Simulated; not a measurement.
# C3H6OSi: vertical energies of changing the electron count, by script

What does it cost to change the electron count of C3H6OSi? Aim: vertical energies of changing the electron count, for C3H6OSi, run from a script. SMILES: CC([SiH3])=C=O.

Program: an electronic-structure code, driven from Python. Level of theory: r2SCAN/def2-SVP. These are calculated values, not measurements.

### Step 1. Starting point

Bond lengths: C1–C2 1.460 Å, C2–Si3 1.791 Å, C2–C4 1.301 Å, C4–O5 1.191 Å, C1–H6 1.169 Å, C1–H7 1.058 Å, C1–H8 1.113 Å, Si3–H9 1.534 Å, Si3–H10 1.507 Å, Si3–H11 1.468 Å. Angles (14 of 16 angles, heavy atoms first): C1–C2–Si3 117.7°, C1–C2–C4 130.0°, Si3–C2–C4 112.3°, C2–C4–O5 172.5°, C2–C1–H6 109.3°, C2–C1–H7 114.3°, C2–C1–H8 111.3°, C2–Si3–H9 110.2°, C2–Si3–H10 111.8°, C2–Si3–H11 112.6°, H6–C1–H7 106.7°, H6–C1–H8 103.3°, H7–C1–H8 111.3°, H9–Si3–H10 104.5°.

No structure file is read: the coordinates are typed or built in the script.

### Step 2. The script

ip.py reads:

```python
"""Vertical ionisation energy of C3H6OSi."""

import dft as az
from ase import Atoms

BASIS = "def2-SVP"
XC = "r2scan"


def energy(molecule, charge=0, unpaired=0):
    calc = molecule.calculation().basis(gaussian=BASIS).functional(XC)
    if charge:
        calc = calc.charge(charge)
    if unpaired:
        calc = calc.spin("collinear", total=unpaired)
    return calc.run().report["free_energy_ev"]

atoms = Atoms(["C", "C", "Si", "C", "O", "H", "H", "H", "H", "H", "H"], positions=[
    (-1.2233, 0.2831, 0.7233),
    (-0.2106, 0.1766, -0.3233),
    (1.3295, -0.6383, 0.0893),
    (-0.2282, 0.6091, -1.5504),
    (-0.3969, 0.9744, -2.671),
    (-2.1523, 0.8551, 0.3039),
    (-1.5758, -0.647, 1.0841),
    (-0.8766, 0.9352, 1.5563),
    (1.3336, -1.0465, 1.5677),
    (2.5079, 0.29, -0.0493),
    (1.5579, -1.8487, -0.71),
])
geometry = az.Crystal.molecule_from_ase(atoms)

# delta-SCF style differences, no relaxation
parent = energy(geometry, 0, 0)
cation = energy(geometry, 1, 1)
print(f"E(N)   = {parent:.5f} eV")
print(f"E(N-1) = {cation:.5f} eV  (1 unpaired)")
print(f"vertical ionisation energy {cation - parent:.3f} eV")
```

### Step 3. The input behind the calls

The engine receives this input (first run):

```yaml
crystal:
  periodic: [false, false, false]
  atoms:
    - { symbol: C, position_ang: [-1.2233, 0.2831, 0.7233] }
    - { symbol: C, position_ang: [-0.2106, 0.1766, -0.3233] }
    - { symbol: Si, position_ang: [1.3295, -0.6383, 0.0893] }
    - { symbol: C, position_ang: [-0.2282, 0.6091, -1.5504] }
    - { symbol: O, position_ang: [-0.3969, 0.9744, -2.671] }
    - { symbol: H, position_ang: [-2.1523, 0.8551, 0.3039] }
    - { symbol: H, position_ang: [-1.5758, -0.647, 1.0841] }
    - { symbol: H, position_ang: [-0.8766, 0.9352, 1.5563] }
    - { symbol: H, position_ang: [1.3336, -1.0465, 1.5677] }
    - { symbol: H, position_ang: [2.5079, 0.29, -0.0493] }
    - { symbol: H, position_ang: [1.5579, -1.8487, -0.71] }
basis:
  gaussian:
    orbitals: def2-SVP
hamiltonian:
  xc: r2scan
```

### Step 4. Launch

The run is started by

```sh
$ python ip.py
```

The log of the run:

```text
E(N)   = -13122.05215 eV
E(N-1) = -13113.12070 eV  (1 unpaired)
vertical ionisation energy 8.931 eV
```

It took 18 s on 1 thread of Arm Neoverse V1, shared host; peak memory 0.29 GiB.

### Step 5. Inputs of later runs

The engine's inputs for the other runs:

Run 2, against run 1:

```diff
@@ -19,0 +20,4 @@
+magnetization:
+  spin_polarized: true
+  initial_magnetization: 1.0
+total_charge: 1.0
```

### Step 6. The engine's runs

One row for each of the 2 runs:

| run | system | unpaired or total moment | energy (eV) | <S²> | SCF cycles | CPU time (s) |
| --- | --- | --- | --- | --- | --- | --- |
| 1 | C3H6OSi | not set | -13122.0522 | 0.00 | 18 | 5.5 |
| 2 | C3H6OSi, charge +1 | 1 | -13113.1207 | 0.76 | 26 | 12 |

Totals carry meaning only in balanced differences at one level of theory.

### Step 7. Outcome

| quantity | value |
| --- | --- |
| vertical ionisation energy | 8.931 eV |
| runs compared | 2 |

The ionisation energy is a difference of two total energies at the neutral geometry. At this unrelaxed geometry removing an electron costs 8.93 eV. The geometry is a force-field or estimated start, not a minimum of this method, and the basis set is short of its limit. All parts are taken at fixed geometry, without zero-point energy. At an unrelaxed start these energies can be a whole eV from those at the minimum, and a small affinity can change sign.
